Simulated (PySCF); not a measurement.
# C3H9NOSi2: runs on many settings

Which settings matter for C3H9NOSi2 (`O=CN1[SiH2]CC[SiH2]1`), and how do bad ones show?

The runs use PySCF 2.14.0, with density-fitted response routines of our own; the level of theory stands in each step. All values are computed, except where a source is named. Atoms are numbered from 0 throughout.

## (1) The starting structure

16 atoms, charge 0, multiplicity 1; geometry from: GFN2-xTB.

Bonds of the start (Å): O0–C1 1.21, C1–N2 1.33, N2–Si3 1.77, Si3–C4 1.91, C4–C5 1.54, C5–Si6 1.90, Si6–N2 1.75, C1–H7 1.10, Si3–H8 1.46, Si3–H9 1.46, C4–H10 1.09, C4–H11 1.09, C5–H12 1.09, C5–H13 1.09, Si6–H14 1.47, Si6–H15 1.46.

## (2) Shielding tensors: PBE0/def2-SVP

What the job is given:

```
{"job": {"kind": "nmr", "xc": "PBE0", "basis": "def2-SVP", "pop": false}, "charge": 0, "multiplicity": 1}
O      3.059715     0.375013    -0.505034
C      2.338186    -0.404530     0.074570
N      1.010147    -0.289192     0.057304
Si     0.452265     1.100792    -0.890667
C     -1.406806     0.717034    -0.685132
C     -1.638141    -0.067184     0.615191
Si    -0.185169    -1.264651     0.879648
H      2.729254    -1.256850     0.655696
H      0.878793     2.324249    -0.218289
H      0.897628     0.971426    -2.272019
H     -2.019393     1.617685    -0.700716
H     -1.738821     0.108660    -1.527874
H     -2.604984    -0.570440     0.596685
H     -1.675250     0.634668     1.450512
H     -0.315969    -2.547098     0.181789
H      0.210946    -1.440638     2.276926
```

Level: GIAO PBE0/def2-SVP NMR shielding, non-relativistic, gas phase.

Launch:

```
OMP_NUM_THREADS=1 python probes_run.py task.json out
```

One launch serves the whole session: the jobs run in the order shown.

Log:

```text
coarse grid: 14240 points
cycle   1  E = -827.6022531906  dE =  9.229e-01  |g| = 8.298e-01  |ddm| = 4.039e+00
cycle   2  E = -827.1431818618  dE =  4.591e-01  |g| = 1.694e+00  |ddm| = 2.521e+00
cycle   3  E = -827.7360763532  dE = -5.929e-01  |g| = 2.456e-01  |ddm| = 1.931e+00
cycle   4  E = -827.7479077546  dE = -1.183e-02  |g| = 9.730e-02  |ddm| = 2.839e-01
cycle   5  E = -827.7499519368  dE = -2.044e-03  |g| = 1.654e-02  |ddm| = 8.732e-02
cycle   6  E = -827.7500115989  dE = -5.966e-05  |g| = 6.077e-03  |ddm| = 2.066e-02
cycle   7  E = -827.7500202347  dE = -8.636e-06  |g| = 1.460e-03  |ddm| = 6.324e-03
final grid: 128024 points
cycle   8  E = -827.8579520743  dE = -2.405e-06  |g| = 1.246e-02  |ddm| = 2.484e-02
cycle   9  E = -827.8578587117  dE =  9.336e-05  |g| = 2.466e-02  |ddm| = 2.991e-02
cycle  10  E = -827.8579843428  dE = -1.256e-04  |g| = 2.209e-03  |ddm| = 2.080e-02
cycle  11  E = -827.8579855289  dE = -1.186e-06  |g| = 1.713e-04  |ddm| = 2.151e-03
cycle  12  E = -827.8579855367  dE = -7.787e-09  |g| = 7.332e-05  |ddm| = 3.011e-04
cycle  13  E = -827.8579855380  dE = -1.299e-09  |g| = 1.725e-05  |ddm| = 9.169e-05
cycle  14  E = -827.8579855381  dE = -7.662e-11  |g| = 3.932e-06  |ddm| = 2.216e-05
converged SCF energy = -827.8579855381

GIAO shielding tensors (ppm)
atom      isotropic    diamagn.    paramagn.     s11        s22        s33       span
  0 O     -113.472     398.147    -511.620   -399.752   -223.650    282.984    682.737
  1 C       36.963     250.719    -213.756    -44.936     40.012    115.812    160.747
  2 N      157.909     323.743    -165.834     56.586    170.926    246.216    189.629
  3 Si     438.021     883.028    -445.008    398.655    441.221    474.186     75.531
  4 C      191.608     249.263     -57.655    184.176    188.932    201.716     17.541
  5 C      188.441     248.186     -59.745    174.313    188.458    202.551     28.237
  6 Si     442.336     883.382    -441.046    406.428    439.568    481.012     74.584
  7 H       23.553      28.043      -4.490     19.217     23.616     27.826      8.609
  8 H       26.834      31.145      -4.311     23.257     24.637     32.609      9.352
  9 H       26.724      30.857      -4.133     23.102     24.733     32.337      9.235
 10 H       30.787      30.100       0.687     25.563     28.249     38.549     12.986
 11 H       31.048      31.715      -0.666     26.082     28.704     38.359     12.276
 12 H       30.559      29.610       0.949     25.146     28.023     38.509     13.363
 13 H       30.716      31.392      -0.676     25.841     28.437     37.871     12.031
 14 H       26.885      30.673      -3.788     23.456     24.381     32.819      9.363
 15 H       26.748      30.514      -3.767     23.647     24.354     32.242      8.595
```

It took 24 s on 1 thread of Arm Neoverse V2, shared host; peak memory 0.74 GiB.

Shifts follow as δ = σ(reference) − σ, with reference shieldings (ppm) from runs at the same level and on the same kind of geometry: ¹H TMS 31.81, ¹³C TMS 196.2, ²⁹Si TMS 403.7, ¹⁵N NH3 272.0, ¹⁷O H2O 344.6. The references are single molecules in the gas phase, so shifts against H2O, NH3, PH3, H3PO4 or CFCl3 are not on the usual liquid scales and can be off by tens of ppm. Atoms listed in one row are averaged.

| atoms | environment | σ (ppm) | δ (ppm) |
| --- | --- | --- | --- |
| C1 | amide carbonyl carbon | 37.0 | 159.2 |
| C4, C5 | sp3 CH2 bonded to Si | 190.0 | 6.1 |
| H7 | hydrogen on an amide carbonyl carbon | 23.55 | 8.25 |
| H8, H9, H14, H15 | hydrogen on a silicon bonded to C, N, in a 5-membered ring | 26.80 | 5.01 |
| H10, H11, H12, H13 | hydrogen on an sp3 CH2 bonded to Si | 30.78 | 1.03 |
| O0 | amide-type carbonyl oxygen | -113.5 | 458.1 |
| N2 | amide-type nitrogen | 157.9 | 114.1 |
| Si3, Si6 | silicon bonded to C, N, 2 H, in a 5-membered ring | 440.2 | -36.4 |

Ring of atoms N2, Si3, C4, C5, Si6: NICS(0) -4.1, NICS(1) -2.7, NICS(1)zz 0.0 ppm (means of both faces).

Orbitals, density, ELF and potential are computed afterwards from the orbital file.

Frontier orbitals at PBE0/def2-SVP, with the share of their density that lies nearest to each atom:

| orbital | energy (eV) | lies on |
| --- | --- | --- |
| HOMO | -7.52 | O0 69 %; H7 10 %; N2 7 % |
| LUMO | 0.24 | C1 35 %; O0 24 %; N2 9 % |

ELF in a plane through or near 10 of the atoms.

Ten even steps from ' ' (0.00) to '@' (1.00):
```
                                                        
                                                        
                                                        
                    ..::----::                          
                    --**%%%%**::                        
            ::..    ::**%%##++::..                      
        --@@@@@@--  ..::::--==  **==::**%%%%==          
      ..**@@@@@@%%  ::++::++##::@@%%##@@@@@@%%..        
        ..%%@@@@%%--++%%%%::..%%@@====@@@@@@%%..        
          ..++::==%%++++++**..==**==--****==..          
      ==++**####--++****%%++..--##%%%%++..              
    ..**%%@@..++**..--**....--@@==::--%%##::            
      ==**%%%%@@##....  ****::@@%%++@@@@@@##..          
      ..::==**##--  ::::..==  **++++%%@@@@%%::          
                    --==++--......  --####--            
                    ..::--::..        ..                
                                                        
                                                        
                                                        
                                                        
```
The map spans 11.2 Å across and 10.3 Å up, centred on the molecule. Atoms in the plane (x, y in Å): O0 (-3.0, -0.9), C1 (-2.4, 0.1), N2 (-1.0, 0.2), Si3 (-0.3, -1.5), C4 (1.5, -0.9), C5 (1.6, 0.6), Si6 (0.0, 1.5), H7 (-2.9, 1.1), H10 (2.2, -1.5), H12 (2.5, 1.1).

On the surface of density 0.002 e/bohr³ the electrostatic potential runs from -1.88 V near O0 to 1.41 V near H15.

## (3) Shielding tensors: PBE/pcSseg-0

The job, as its differences from that of step 2:

```diff
@@ -1,2 +1,2 @@
-{"job": {"kind": "nmr", "xc": "PBE0", "basis": "def2-SVP", "pop": false}, "charge": 0, "multiplicity": 1}
+{"job": {"kind": "nmr", "xc": "PBE", "basis": "pcSseg-0", "pop": true, "scf": {"aux": "def2-universal-jkfit"}}, "charge": 0, "multiplicity": 1}
 O      3.059715     0.375013    -0.505034
```

Method: GIAO PBE/pcSseg-0 NMR shielding, non-relativistic, gas phase.

Log:

```text
final grid: 128024 points
cycle   1  E = -826.7334954137  dE =  7.973e-01  |g| = 9.292e-01  |ddm| = 4.274e+00
cycle   2  E = -825.1320917591  dE =  1.601e+00  |g| = 2.675e+00  |ddm| = 6.041e+00
cycle   3  E = -826.8227365767  dE = -1.691e+00  |g| = 6.362e-01  |ddm| = 5.606e+00
cycle   4  E = -826.9136535199  dE = -9.092e-02  |g| = 1.843e-01  |ddm| = 8.893e-01
cycle   5  E = -826.9192028940  dE = -5.549e-03  |g| = 8.840e-02  |ddm| = 2.910e-01
cycle   6  E = -826.9210422052  dE = -1.839e-03  |g| = 2.303e-02  |ddm| = 1.257e-01
cycle   7  E = -826.9211815826  dE = -1.394e-04  |g| = 5.167e-03  |ddm| = 3.652e-02
cycle   8  E = -826.9211893558  dE = -7.773e-06  |g| = 6.907e-04  |ddm| = 9.604e-03
cycle   9  E = -826.9211894634  dE = -1.076e-07  |g| = 1.908e-04  |ddm| = 1.036e-03
cycle  10  E = -826.9211894701  dE = -6.632e-09  |g| = 1.129e-04  |ddm| = 3.471e-04
cycle  11  E = -826.9211894733  dE = -3.229e-09  |g| = 1.609e-05  |ddm| = 1.433e-04
cycle  12  E = -826.9211894734  dE = -8.913e-11  |g| = 2.618e-06  |ddm| = 3.100e-05
converged SCF energy = -826.9211894734

GIAO shielding tensors (ppm)
atom      isotropic    diamagn.    paramagn.     s11        s22        s33       span
  0 O     -184.619     401.417    -586.036   -493.737   -291.317    231.196    724.933
  1 C       23.418     248.352    -224.934    -64.519     31.196    103.578    168.097
  2 N      155.327     331.881    -176.554     46.162    154.160    265.659    219.497
  3 Si     375.734     878.746    -503.012    308.352    382.558    436.293    127.942
  4 C      186.018     252.838     -66.820    175.410    180.887    201.757     26.346
  5 C      181.340     252.219     -70.880    161.433    180.608    201.978     40.545
  6 Si     382.656     879.152    -496.497    326.702    379.343    441.923    115.221
  7 H       24.262      27.111      -2.848     19.646     23.248     29.893     10.247
  8 H       27.831      29.627      -1.796     23.727     25.664     34.103     10.375
  9 H       27.755      29.641      -1.886     23.613     25.598     34.054     10.440
 10 H       32.081      32.240      -0.159     26.429     29.307     40.507     14.078
 11 H       32.169      32.018       0.151     26.853     29.727     39.927     13.074
 12 H       31.723      31.875      -0.153     25.787     28.938     40.443     14.656
 13 H       31.771      31.538       0.234     26.560     29.416     39.338     12.779
 14 H       27.824      29.363      -1.539     23.612     25.484     34.377     10.765
 15 H       27.801      29.483      -1.681     23.870     25.482     34.052     10.183
```

Run time: 13 s. Hardware: 1 thread of Arm Neoverse V2, shared host.

In short: δ C1 167.7, C4 7.4, O0 521.2, N2 111.3, H7 8.87, H8 5.33 ppm (means over like atoms).

## (4) J couplings: PBE/pcX-1

The job, as its differences from that of step 3:

```diff
@@ -1,2 +1,2 @@
-{"job": {"kind": "nmr", "xc": "PBE", "basis": "pcSseg-0", "pop": true, "scf": {"aux": "def2-universal-jkfit"}}, "charge": 0, "multiplicity": 1}
+{"job": {"kind": "j", "xc": "PBE", "basis": "pcX-1", "scf": {"max_cycle": 8, "aux": "cc-pvdz-ri"}}, "charge": 0, "multiplicity": 1}
 O      3.059715     0.375013    -0.505034
```

With the program's defaults for keys left out, this is: PBE/pcX-1.

Log:

```text
KeyError: 'Element h (Z=1) not found in basis pcX-1 version 1'
```

Wall time 0.02 s (1 thread of Arm Neoverse V2, shared host).

Why it failed: The basis pcX-1 has no functions for an element of the molecule, so the input was refused before any integral. Cure: choose a basis that covers all elements.

## (5) NMR shieldings: PBE0/MINI

The job, as its differences from that of step 4:

```diff
@@ -1,2 +1,2 @@
-{"job": {"kind": "j", "xc": "PBE", "basis": "pcX-1", "scf": {"max_cycle": 8, "aux": "cc-pvdz-ri"}}, "charge": 0, "multiplicity": 1}
+{"job": {"kind": "nmr", "xc": "PBE0", "basis": "MINI", "pop": true}, "charge": 0, "multiplicity": 1}
 O      3.059715     0.375013    -0.505034
```

Level: GIAO PBE0/MINI NMR shielding, non-relativistic, gas phase.

Log:

```text
coarse grid: 14240 points
cycle   1  E = -822.9222720968  dE =  1.036e+00  |g| = 6.566e-01  |ddm| = 5.997e+00
cycle   2  E = -822.6571465688  dE =  2.651e-01  |g| = 1.207e+00  |ddm| = 2.872e+00
cycle   3  E = -823.0558542854  dE = -3.987e-01  |g| = 2.835e-01  |ddm| = 1.955e+00
cycle   4  E = -823.0771234486  dE = -2.127e-02  |g| = 7.115e-02  |ddm| = 4.863e-01
cycle   5  E = -823.0784732745  dE = -1.350e-03  |g| = 1.476e-02  |ddm| = 1.090e-01
cycle   6  E = -823.0785490924  dE = -7.582e-05  |g| = 3.397e-03  |ddm| = 3.187e-02
cycle   7  E = -823.0785529530  dE = -3.861e-06  |g| = 6.291e-04  |ddm| = 6.886e-03
final grid: 128024 points
cycle   8  E = -823.1121372466  dE = -6.403e-06  |g| = 5.369e-03  |ddm| = 2.076e-02
cycle   9  E = -823.1121169018  dE =  2.034e-05  |g| = 1.008e-02  |ddm| = 2.242e-02
cycle  10  E = -823.1121457908  dE = -2.889e-05  |g| = 1.254e-03  |ddm| = 1.510e-02
cycle  11  E = -823.1121462880  dE = -4.972e-07  |g| = 1.560e-04  |ddm| = 2.306e-03
cycle  12  E = -823.1121462967  dE = -8.728e-09  |g| = 2.902e-05  |ddm| = 3.583e-04
cycle  13  E = -823.1121462970  dE = -2.792e-10  |g| = 1.190e-05  |ddm| = 7.706e-05
converged SCF energy = -823.1121462970

GIAO shielding tensors (ppm)
atom      isotropic    diamagn.    paramagn.     s11        s22        s33       span
  0 O     -231.057     386.457    -617.514   -719.905   -300.960    327.695   1047.600
  1 C      102.672     248.616    -145.944     30.561    127.485    149.969    119.408
  2 N      268.942     295.874     -26.932    158.724    202.317    445.785    287.061
  3 Si     647.569     871.309    -223.741    551.593    650.001    741.113    189.521
  4 C      221.130     233.248     -12.117    208.928    216.947    237.516     28.588
  5 C      216.428     232.961     -16.533    200.825    210.701    237.759     36.935
  6 Si     653.325     871.894    -218.568    579.859    644.048    736.069    156.210
  7 H       22.373      27.155      -4.782     19.048     19.733     28.337      9.289
  8 H       27.473      27.692      -0.219     22.973     25.033     34.413     11.441
  9 H       27.332      27.989      -0.657     22.676     24.983     34.337     11.661
 10 H       29.643      28.029       1.615     22.505     25.998     40.427     17.922
 11 H       29.952      26.121       3.831     23.468     26.860     39.529     16.061
 12 H       29.319      28.108       1.210     21.943     25.699     40.314     18.371
 13 H       29.573      25.679       3.894     23.302     26.593     38.825     15.522
 14 H       27.493      27.925      -0.432     23.040     24.635     34.802     11.762
 15 H       27.370      28.264      -0.895     22.946     24.753     34.411     11.465
```

Wall time 5.4 s (1 thread of Arm Neoverse V2, shared host).

Key values: δ C1 124.1, C4 8.0, O0 607.4, N2 32.6, H7 8.35, H8 3.31 ppm (means over like atoms).

(Part 1 of 2 ends here.)
